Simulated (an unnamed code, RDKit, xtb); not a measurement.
# C2H10ClNSi2: which of the isomers drawn lies lowest?

Which of a sample of isomers of C2H10ClNSi2 is the most stable in the gas at 298.15 K, and what are its properties? The sample is small against all isomers, and the most stable one of this formula need not be in it.

Plan: many cheap relaxations first (GFN2-xTB), then density-functional screening, relaxation at PBE-D3(BJ)/def2-SVP, vibrations (at GFN2-xTB) and a final energy. The numbers are computed, not measured.

## 1. Possible bonding patterns

Isomers were taken from a list of plausible structures; this is a sample, not all of them. That gives 6 candidates.

```csv
label,SMILES,spin
c194,C[Si@@H](N)[Si@@H](C)Cl,singlet
c345,C[Si@H](Cl)C[SiH2]N,singlet
c576,CN(C)[Si@H]([SiH3])Cl,singlet
c699,CCN[SiH2][SiH2]Cl,singlet
c719,CCN([SiH3])[SiH2]Cl,singlet
c948,C[C@@H]([SiH2]N)[SiH2]Cl,singlet
```

Candidates are built by distance geometry, with a force field where one applies, in up to four conformers (letters a to d).

## 2. Search with GFN2-xTB

All 23 starts are relaxed the same way. One of them, c345d (taken from a list of plausible isomers, embedded by distance geometry and MMFF94), in full:

Input file start.xyz:

```xyz
16
c345d
C     -2.343766    -1.337295    -0.419226
C      0.218564     0.119370     0.705237
Cl    -2.214636     1.868012    -0.507302
N      1.166023    -1.748382    -1.370181
Si    -1.640779     0.111404     0.482890
Si     1.064192    -0.133103    -0.874153
H     -3.420452    -1.303206    -0.414729
H     -2.024606    -2.221784     0.002913
H     -2.054252    -1.324457    -1.492151
H     -2.204366     0.164345     1.779898
H      0.501680    -0.645983     1.393897
H      0.534024     1.087965     1.135223
H      2.473957     0.316058    -0.742404
H      0.445964     0.591627    -2.017178
H      1.517166    -1.816433    -2.283317
H      1.868444    -2.220495    -0.767300
```

On the command line:

```
$ xtb start.xyz --gfn 2 --opt
```

The log of the run, shortened:

```text
* xtb version 6.7.1
[...]
          :  # basis functions                  52          :
[...]
          :  # electrons                        38          :
[...]
          :  Hamiltonian                  GFN2-xTB          :
[...]
          :  net charge                          0          :
          :  unpaired electrons                  0          :
[...]
   *** convergence criteria satisfied after 15 iterations ***
[...]
   *** GEOMETRY OPTIMIZATION CONVERGED AFTER 25 ITERATIONS ***
[...]
   *** convergence criteria satisfied after 3 iterations ***
[...]
         ::                     SUMMARY                     ::
         :::::::::::::::::::::::::::::::::::::::::::::::::::::
         :: total energy             -20.363061500440 Eh    ::
         :: gradient norm              0.000403944677 Eh/a0 ::
         :: HOMO-LUMO gap              5.769500656430 eV    ::
         ::.................................................::
         :: SCC energy               -20.572010280758 Eh    ::
         :: -> isotropic ES            0.047011105500 Eh    ::
         :: -> anisotropic ES          0.006097801565 Eh    ::
         :: -> anisotropic XC          0.005946479408 Eh    ::
         :: -> dispersion             -0.012827312592 Eh    ::
         :: repulsion energy           0.208948780318 Eh    ::
         :: add. restraining           0.000000000000 Eh    ::
         :: total charge              -0.000000000000 e     ::
         :::::::::::::::::::::::::::::::::::::::::::::::::::::
[...]
        19        2.0000           -0.3861893             -10.5087 (HOMO)
        20                         -0.1741641              -4.7392 (LUMO)
[...]
     #   Z          covCN         q      C6AA      α(0)
     1   6          3.650    -0.207    24.965     7.177
     2   6          3.598    -0.252    26.320     7.423
     3  17          0.804    -0.283   108.055    15.902
     4   7          2.541    -0.412    30.740     8.234
     5  14          3.509     0.510    99.982    19.330
     6  14          3.567     0.480    99.157    19.158
     7   1          0.925     0.036     2.504     2.474
     8   1          0.925     0.028     2.612     2.527
     9   1          0.925     0.053     2.288     2.365
    10   1          0.916    -0.076     4.803     3.428
    11   1          0.925     0.014     2.832     2.632
    12   1          0.925     0.011     2.870     2.649
    13   1          0.915    -0.104     5.723     3.742
    14   1          0.919    -0.095     5.378     3.627
[...]
     #   Z sym  total        # sym  WBO       # sym  WBO       # sym  WBO
 ---------------------------------------------------------------------------
     1   6      3.983 --     8      0.992     7      0.988     9      0.981
                             5      0.909
     2   6      3.965 --    12      0.988    11      0.986     5      0.917
                             6      0.869
     3  17      1.158 --     5      1.044
     4   7      3.189 --     6      1.145    15      0.972    16      0.966
     5  14      3.800 --     3      1.044     2      0.917     1      0.909
                            10      0.874
     6  14      3.808 --     4      1.145    14      0.887    13      0.876
                             2      0.869
     7   1      0.999 --     1      0.988
     8   1      0.999 --     1      0.992
     9   1      0.997 --     1      0.981
[...]
molecular dipole:
                 x           y           z       tot (Debye)
 q only:        0.630      -0.907       0.134
   full:        0.773      -1.192       0.240       3.661
molecular quadrupole (traceless):
[...]
          | TOTAL ENERGY              -20.363061500440 Eh   |
          | GRADIENT NORM               0.000403944677 Eh/α |
          | HOMO-LUMO GAP               5.769500656430 eV   |
           -------------------------------------------------
[...]
```

Hardware: 4 threads of Arm Neoverse V1, shared host.

## 3. The minima found

23 of the 23 relaxations converged; 1 ended on a minimum already found. 22 distinct structures remain:

```csv
label,start,SMILES after,spin,energy (kcal/mol)
c719c,drawn,CCN([SiH3])[SiH2]Cl,singlet,0.0
c719b,drawn,CCN([SiH3])[SiH2]Cl,singlet,0.0
c719d,drawn,CCN([SiH3])[SiH2]Cl,singlet,0.1
c699c,drawn,CCN[SiH2][SiH2]Cl,singlet,26.3
c699a,drawn,CCN[SiH2][SiH2]Cl,singlet,27.1
c699d,drawn,CCN[SiH2][SiH2]Cl,singlet,27.8
c699b,drawn,CCN[SiH2][SiH2]Cl,singlet,28.2
c576c,drawn,CN(C)[Si@H]([SiH3])Cl,singlet,28.6
c576b,drawn,CN(C)[Si@H]([SiH3])Cl,singlet,29.1
c576a,drawn,CN(C)[Si@H]([SiH3])Cl,singlet,29.5
c948c,drawn,C[C@@H]([SiH2]N)[SiH2]Cl,singlet,30.1
c948b,drawn,C[C@@H]([SiH2]N)[SiH2]Cl,singlet,30.3
c948d,drawn,C[C@@H]([SiH2]N)[SiH2]Cl,singlet,31.5
c948a,drawn,C[C@@H]([SiH2]N)[SiH2]Cl,singlet,32.0
c345d,drawn,C[Si@H](Cl)C[SiH2]N,singlet,33.2
c345b,drawn,C[Si@H](Cl)C[SiH2]N,singlet,33.3
c345c,drawn,C[Si@H](Cl)C[SiH2]N,singlet,33.6
c345a,drawn,C[Si@H](Cl)C[SiH2]N,singlet,34.0
c194a,drawn,C[Si@@H](N)[Si@@H](C)Cl,singlet,38.1
c194c,drawn,C[Si@@H](N)[Si@@H](C)Cl,singlet,38.8
c194d,drawn,C[Si@@H](N)[Si@@H](C)Cl,singlet,39.6
c194b,drawn,C[Si@@H](N)[Si@@H](C)Cl,singlet,39.6
```

## 4. Single points on the low minima

A choice of the minima (the low ones first, few conformers of a pattern, up to a cap) and the lowest that fell apart get a single point at r2SCAN-D4/def2-SVP on the tight-binding geometry, and one at HF/STO-3G for comparison. The lowest singlets are also tried as triplets at the same geometry (label ending in t). Within 30 kcal/mol but not screened, among others: c719d, c699d, c699b, c576a. The first, c719c:

Input file input.yaml:

```yaml
crystal:
  periodic: [false, false, false]
  atoms:
    - {symbol: C, position_ang: [1.427054, 0.387355, -1.680009]}
    - {symbol: C, position_ang: [1.891164, 0.678677, -0.257588]}
    - {symbol: Cl, position_ang: [-1.294255, -1.460867, 0.358244]}
    - {symbol: N, position_ang: [0.790875, 0.842178, 0.678418]}
    - {symbol: Si, position_ang: [-0.062774, 2.359419, 0.648152]}
    - {symbol: Si, position_ang: [0.145060, -0.563518, 1.448309]}
    - {symbol: H, position_ang: [0.833450, 1.217188, -2.056668]}
    - {symbol: H, position_ang: [0.815996, -0.511823, -1.700431]}
    - {symbol: H, position_ang: [2.285613, 0.244487, -2.332141]}
    - {symbol: H, position_ang: [2.531182, -0.138113, 0.088241]}
    - {symbol: H, position_ang: [2.487923, 1.595454, -0.253764]}
    - {symbol: H, position_ang: [0.956227, 3.379007, 0.399535]}
    - {symbol: H, position_ang: [-0.680887, 2.503082, 1.961850]}
    - {symbol: H, position_ang: [-1.087463, 2.406828, -0.401962]}
    - {symbol: H, position_ang: [-0.454154, -0.138462, 2.703831]}
    - {symbol: H, position_ang: [1.240541, -1.513210, 1.604708]}
basis:
  gaussian: {orbitals: def2-SVP}
scf: {lower_state_search: off}
hamiltonian: {xc: r2scan, dispersion: d4}
```

On the command line:

```
$ dft run input.yaml --threads 4 --pin off --max-ram 7830MiB --events-out events.jsonl --progress --plain --runs-dir runs
```

The log of the run, shortened:

```text
Warning: RAYON_NUM_THREADS=4 ignored (pool sized by the plan → 4); use --threads N
Functional definition: r2SCAN
  name "r2SCAN"
[...]
1655 factors; their error is unknown
[...]
mean field -31991.13656893 eV, -1175.6525845369 hartree, gradient 7.6e-6 eV, S^2 0.000000; 0 other end points of the search recorded, 0 dependent functions left out
reference -31991.13658057 eV, -1175.6525849647 hartree; 37, 37 occupied and 109, 109 virtual orbitals, 1655 factors
Total energy: -31991.25960559 eV, -1175.6571060510 hartree
Checks for a lower state left out: stability, starts, cluster_reference, orbital_swaps, neighbouring_geometries, increment
```

Run time: 2.4 s. Hardware: 4 threads of Arm Neoverse V1, shared host; peak memory 0.21 GiB.

Relative energies in kcal/mol, each column from its lowest structure that stays in one piece:

```csv
label,SMILES,spin,GFN2-xTB,HF/STO-3G,r2SCAN-D4/def2-SVP
c719c,CCN([SiH3])[SiH2]Cl,singlet,0.0,0.0,0.0
c719b,CCN([SiH3])[SiH2]Cl,singlet,0.0,0.0,0.0
c699a,CCN[SiH2][SiH2]Cl,singlet,27.1,11.3,16.4
c699c,CCN[SiH2][SiH2]Cl,singlet,26.3,11.3,16.7
c576b,CN(C)[Si@H]([SiH3])Cl,singlet,29.1,13.2,19.2
c576c,CN(C)[Si@H]([SiH3])Cl,singlet,28.6,13.3,19.5
c699at,CCN[SiH2][SiH2]Cl,triplet,–,–,126.6
c719ct,CCN([SiH3])[SiH2]Cl,triplet,–,–,135.3
```

## 5. Relaxing the best candidates

3 candidates are relaxed at PBE-D3(BJ)/def2-SVP (chosen among the lowest in one piece, one conformer a pattern). The first, c719c:

input.yaml, as its differences from that of step 4:

```diff
@@ -6,3 +6,3 @@
     - {symbol: Cl, position_ang: [-1.294255, -1.460867, 0.358244]}
-    - {symbol: N, position_ang: [0.790875, 0.842178, 0.678418]}
+    - {symbol: "N", position_ang: [0.790875, 0.842178, 0.678418]}
     - {symbol: Si, position_ang: [-0.062774, 2.359419, 0.648152]}
@@ -20,4 +20,10 @@
 basis:
-  gaussian: {orbitals: def2-SVP}
-scf: {lower_state_search: off}
-hamiltonian: {xc: r2scan, dispersion: d4}
+  gaussian:
+    orbitals: def2-SVP
+hamiltonian:
+  xc: {name: PBE}
+  dispersion: d3bj
+scf:
+  lower_state_search: off
+relax:
+  f_tol: 0.006
```

On the command line:

```
$ dft run input.yaml --threads 4 --pin off --max-ram 7830MiB --events-out events.jsonl --progress --plain --runs-dir runs
```

The log of the run, shortened:

```text
Warning: RAYON_NUM_THREADS=4 ignored (pool sized by the plan → 4); use --threads N
[...]
Functional definition: PBE
  name "PBE"
[...]
1655 factors; their error is unknown
[...]
mean field -31976.82385749 eV, -1175.1266020929 hartree, gradient 1.8e-6 eV, S^2 0.000000; 0 other end points of the search recorded, 0 dependent functions left out
[...]
reference -31976.82389815 eV, -1175.1266035875 hartree; 37, 37 occupied and 109, 109 virtual orbitals, 1655 factors
relax step   1: F+E_penalty+E_count = -31977.29778948 eV  Δ(F+E_penalty+E_count) = +0.000e0 eV  max|allowed force component| = 1.183e0 eV/Å  Δτ_max = 0.0000 Å  (19 SCF iters, accepted)
[...]
relax step   5: F+E_penalty+E_count = -31977.55098268 eV  Δ(F+E_penalty+E_count) = -5.444e-3 eV  max|allowed force component| = 2.002e-1 eV/Å  Δτ_max = 0.0908 Å  (19 SCF iters, accepted)
[...]
Atom 7 at     0.751272    -0.584035    -1.768818 Å, force     0.000243     0.000167    -0.000104 eV/Å
Atom 8 at     2.215453     0.208116    -2.450828 Å, force    -0.000475    -0.000404     0.000015 eV/Å
Atom 9 at     2.514802    -0.171655     0.010436 Å, force    -0.000207     0.000682    -0.000674 eV/Å
Atom 10 at     2.491850     1.563941    -0.353560 Å, force    -0.000650    -0.000704    -0.000289 eV/Å
Atom 11 at     1.045241     3.481500     0.888947 Å, force    -0.000287     0.000483    -0.000570 eV/Å
Atom 12 at    -0.961179     2.417059     1.871692 Å, force    -0.000717     0.000088    -0.000397 eV/Å
Atom 13 at    -0.778249     2.760586    -0.546142 Å, force    -0.000372     0.000366     0.000437 eV/Å
Atom 14 at    -0.607320    -0.084854     2.694352 Å, force    -0.000759    -0.000590    -0.001891 eV/Å
Atom 15 at     1.352679    -1.409445     1.884708 Å, force    -0.000197     0.001000     0.000146 eV/Å
Dipole moment:     0.291854     0.202078    -0.014230 e Å
Checks for a lower state left out: stability, starts, cluster_reference, orbital_swaps, neighbouring_geometries, increment
```

Wall time 25 s (4 threads of Arm Neoverse V1, shared host); peak memory 0.21 GiB.

Energy change by step (eV): 0.0000, -0.2236, -0.2395, -0.2477, -0.2532, -0.2555, -0.2563, -0.2567, -0.2569, -0.2571, -0.2571, -0.2571, -0.2571, -0.2572, -0.2572, -0.2572.

After the run. Bond lengths: C1–C2 1.530 Å, C2–N4 1.480 Å, N4–Si5 1.767 Å, Cl3–Si6 2.101 Å, N4–Si6 1.741 Å, C1–H7 1.109 Å, C1–H8 1.108 Å, C1–H9 1.109 Å, C2–H10 1.113 Å, C2–H11 1.114 Å, Si5–H12 1.507 Å, Si5–H13 1.500 Å, Si5–H14 1.507 Å, Si6–H15 1.496 Å, Si6–H16 1.500 Å. Some angles: C1–C2–N4 114.2°, C2–N4–Si5 117.6°, C2–N4–Si6 118.4°, Si5–N4–Si6 123.2°, Cl3–Si6–N4 113.5°, C1–C2–H10 109.7°, C1–C2–H11 110.0°, N4–C2–H10 108.5°, N4–C2–H11 108.6°, C2–C1–H7 111.3°.

## 6. The relaxed candidates

```csv
label,spin,r2SCAN-D4/def2-SVP (kcal/mol),"PBE-D3(BJ)/def2-SVP, relaxed (kcal/mol)",time
c719c,singlet,0.0,0.0,25 s
c699a,singlet,16.4,13.2,24 s
c576b,singlet,19.2,13.6,44 s
```

c719c: Bond lengths: C1–C2 1.530 Å, C2–N4 1.480 Å, N4–Si5 1.767 Å, Cl3–Si6 2.101 Å, N4–Si6 1.741 Å, C1–H7 1.109 Å, C1–H8 1.108 Å, C1–H9 1.109 Å, C2–H10 1.113 Å, C2–H11 1.114 Å, Si5–H12 1.507 Å, Si5–H13 1.500 Å, Si5–H14 1.507 Å, Si6–H15 1.496 Å, Si6–H16 1.500 Å. Some angles: C1–C2–N4 114.2°, C2–N4–Si5 117.6°, C2–N4–Si6 118.4°, Si5–N4–Si6 123.2°, Cl3–Si6–N4 113.5°, C1–C2–H10 109.7°, C1–C2–H11 110.0°, N4–C2–H10 108.5°, N4–C2–H11 108.6°, C2–C1–H7 111.3°.

c699a: Bond lengths: C1–C2 1.528 Å, C2–N4 1.458 Å, N4–Si5 1.741 Å, Cl3–Si6 2.109 Å, Si5–Si6 2.353 Å, C1–H7 1.110 Å, C1–H8 1.108 Å, C1–H9 1.109 Å, C2–H10 1.112 Å, C2–H11 1.118 Å, N4–H12 1.026 Å, Si5–H13 1.517 Å, Si5–H14 1.508 Å, Si6–H15 1.504 Å, Si6–H16 1.504 Å. Some angles: C1–C2–N4 112.0°, C2–N4–Si5 125.9°, N4–Si5–Si6 102.7°, Cl3–Si6–Si5 104.6°, C1–C2–H10 109.5°, C1–C2–H11 109.4°, N4–C2–H10 108.0°, N4–C2–H11 112.1°, C2–C1–H7 110.9°, C2–C1–H8 110.7°.

c576b: Bond lengths: C1–N4 1.453 Å, C2–N4 1.454 Å, Cl3–Si5 2.121 Å, N4–Si5 1.736 Å, Si5–Si6 2.348 Å, C1–H7 1.109 Å, C1–H8 1.114 Å, C1–H9 1.116 Å, C2–H10 1.117 Å, C2–H11 1.108 Å, C2–H12 1.114 Å, Si5–H13 1.501 Å, Si6–H14 1.505 Å, Si6–H15 1.506 Å, Si6–H16 1.507 Å. Some angles: C1–N4–C2 113.9°, C1–N4–Si5 121.9°, C2–N4–Si5 121.0°, Cl3–Si5–N4 114.3°, Cl3–Si5–Si6 104.1°, N4–Si5–Si6 111.6°, N4–C1–H7 110.9°, N4–C1–H8 110.7°, N4–C1–H9 112.6°, N4–C2–H10 112.5°.

## 7. Harmonic analysis of the finalists

The lowest few in one piece go on as finalists. In this search the thermal terms come from GFN2-xTB at its own nearest minimum. The first, c719c:

Input file start.xyz:

```xyz
16
c719c
C      1.359722     0.342100    -1.758059
C      1.854082     0.651038    -0.343321
Cl    -1.083028    -1.770248     0.363071
N      0.772666     0.843050     0.648767
Si    -0.013415     2.424944     0.708591
Si     0.182621    -0.548460     1.511880
H      0.728355     1.164047    -2.152991
H      0.751272    -0.584035    -1.768818
H      2.215453     0.208116    -2.450828
H      2.514802    -0.171655     0.010436
H      2.491850     1.563941    -0.353560
H      1.045241     3.481500     0.888947
H     -0.961179     2.417059     1.871692
H     -0.778249     2.760586    -0.546142
H     -0.607320    -0.084854     2.694352
H      1.352679    -1.409445     1.884708
```

On the command line:

```
$ xtb start.xyz --gfn 2 --ohess tight
```

The log of the run, shortened:

```text
* xtb version 6.7.1
[...]
          :  # basis functions                  52          :
[...]
          :  # electrons                        38          :
[...]
          :  Hamiltonian                  GFN2-xTB          :
[...]
          :  net charge                          0          :
          :  unpaired electrons                  0          :
[...]
   *** convergence criteria satisfied after 15 iterations ***
[...]
   *** GEOMETRY OPTIMIZATION CONVERGED AFTER 21 ITERATIONS ***
[...]
   *** convergence criteria satisfied after 3 iterations ***
[...]
         ::                     SUMMARY                     ::
         :::::::::::::::::::::::::::::::::::::::::::::::::::::
         :: total energy             -20.416005868685 Eh    ::
         :: gradient norm              0.000199311578 Eh/a0 ::
         :: HOMO-LUMO gap              4.842448107190 eV    ::
         ::.................................................::
         :: SCC energy               -20.608780879354 Eh    ::
         :: -> isotropic ES            0.043810822737 Eh    ::
         :: -> anisotropic ES          0.004110951986 Eh    ::
         :: -> anisotropic XC          0.005485454711 Eh    ::
         :: -> dispersion             -0.014022054693 Eh    ::
         :: repulsion energy           0.192775010669 Eh    ::
         :: add. restraining           0.000000000000 Eh    ::
         :: total charge              -0.000000000000 e     ::
         :::::::::::::::::::::::::::::::::::::::::::::::::::::
[...]
        19        2.0000           -0.3765981             -10.2478 (HOMO)
        20                         -0.1986413              -5.4053 (LUMO)
[...]
molecular dipole:
                 x           y           z       tot (Debye)
 q only:        0.411       0.437       0.206
   full:        0.630       0.398       0.129       1.922
molecular quadrupole (traceless):
[...]
          | TOTAL ENERGY              -20.416005868694 Eh   |
          | TOTAL ENTHALPY            -20.291137784426 Eh   |
          | TOTAL FREE ENERGY         -20.337757652422 Eh   |
          | GRADIENT NORM               0.000199360134 Eh/α |
[...]
```

## 8. Thermal terms of the finalists

As xtb prints them, at 298.15 K, with its own treatment of low modes:

```csv
label,SMILES,spin,lowest mode (cm⁻¹),zero-point (kcal/mol),G − E (kcal/mol)
c719c,CCN([SiH3])[SiH2]Cl,singlet,28,71.4,49.1
c699a,CCN[SiH2][SiH2]Cl,singlet,16,72.4,49.4
c576b,CN(C)[Si@H]([SiH3])Cl,singlet,26,72.0,49.1
```

## 9. The final energy

Single points at CCSD(T)/def2-SVP + MP2/def2-TZVPP - MP2/def2-SVP on the refined geometries decide the order.

c719c, CCSD(T)/def2-SVP:

Input file input.yaml:

```yaml
basis:
  gaussian:
    orbitals: def2-SVP
crystal:
  periodic: [false, false, false]
  atoms:
    - {symbol: C, position_ang: [1.359722, 0.342100, -1.758059]}
    - {symbol: C, position_ang: [1.854082, 0.651038, -0.343321]}
    - {symbol: Cl, position_ang: [-1.083028, -1.770248, 0.363071]}
    - {symbol: N, position_ang: [0.772666, 0.843050, 0.648767]}
    - {symbol: Si, position_ang: [-0.013415, 2.424944, 0.708591]}
    - {symbol: Si, position_ang: [0.182621, -0.548460, 1.511880]}
    - {symbol: H, position_ang: [0.728355, 1.164047, -2.152991]}
    - {symbol: H, position_ang: [0.751272, -0.584035, -1.768818]}
    - {symbol: H, position_ang: [2.215453, 0.208116, -2.450828]}
    - {symbol: H, position_ang: [2.514802, -0.171655, 0.010436]}
    - {symbol: H, position_ang: [2.491850, 1.563941, -0.353560]}
    - {symbol: H, position_ang: [1.045241, 3.481500, 0.888947]}
    - {symbol: H, position_ang: [-0.961179, 2.417059, 1.871692]}
    - {symbol: H, position_ang: [-0.778249, 2.760586, -0.546142]}
    - {symbol: H, position_ang: [-0.607320, -0.084854, 2.694352]}
    - {symbol: H, position_ang: [1.352679, -1.409445, 1.884708]}
correlation:
  method: ccsd_t
  frozen_orbitals: {C: 1, Cl: 5, Si: 5, H: 0, "N": 1}
```

On the command line:

```
$ dft run input.yaml --threads 4 --pin off --max-ram 7830MiB --events-out events.jsonl --progress --plain --runs-dir runs
```

The log of the run, shortened:

```text
Warning: RAYON_NUM_THREADS=4 ignored (pool sized by the plan → 4); use --threads N
Functional definition: HF
  name "HF"
[...]
1444 factors; integrals over basis functions are off by at most 1.2e-3 eV
[...]
mean field -31920.00687220 eV, -1173.0386163954 hartree, gradient 1.4e-6 eV, S^2 0.000000; 0 other end points of the search recorded, 0 dependent functions left out
18 core orbitals not correlated: weight in the atoms' cores, before any rotation towards them, 1.000 or more for the frozen orbitals, at most 0.000 for the correlated occupied ones
reference -31920.00687220 eV, -1173.0386163954 hartree; 19, 19 occupied and 109, 109 virtual orbitals, 1444 factors
second order -21.52108798 eV of doubles, -0.00000000 eV of singles
cycle   1  -22.98302002 eV  change    -1.5e0 eV  update   1.1e-1
[...]
cycle   8  -23.75879666 eV  change   -2.1e-5 eV  update   4.7e-5
perturbative correction -0.66131328 eV, -0.0243028149 hartree
Total energy: -31944.42698214 eV, -1173.9360388832 hartree
```

It took 24 s on 4 threads of Arm Neoverse V1, shared host; peak memory 1.1 GiB.

(Part 1 of 2 ends here.)
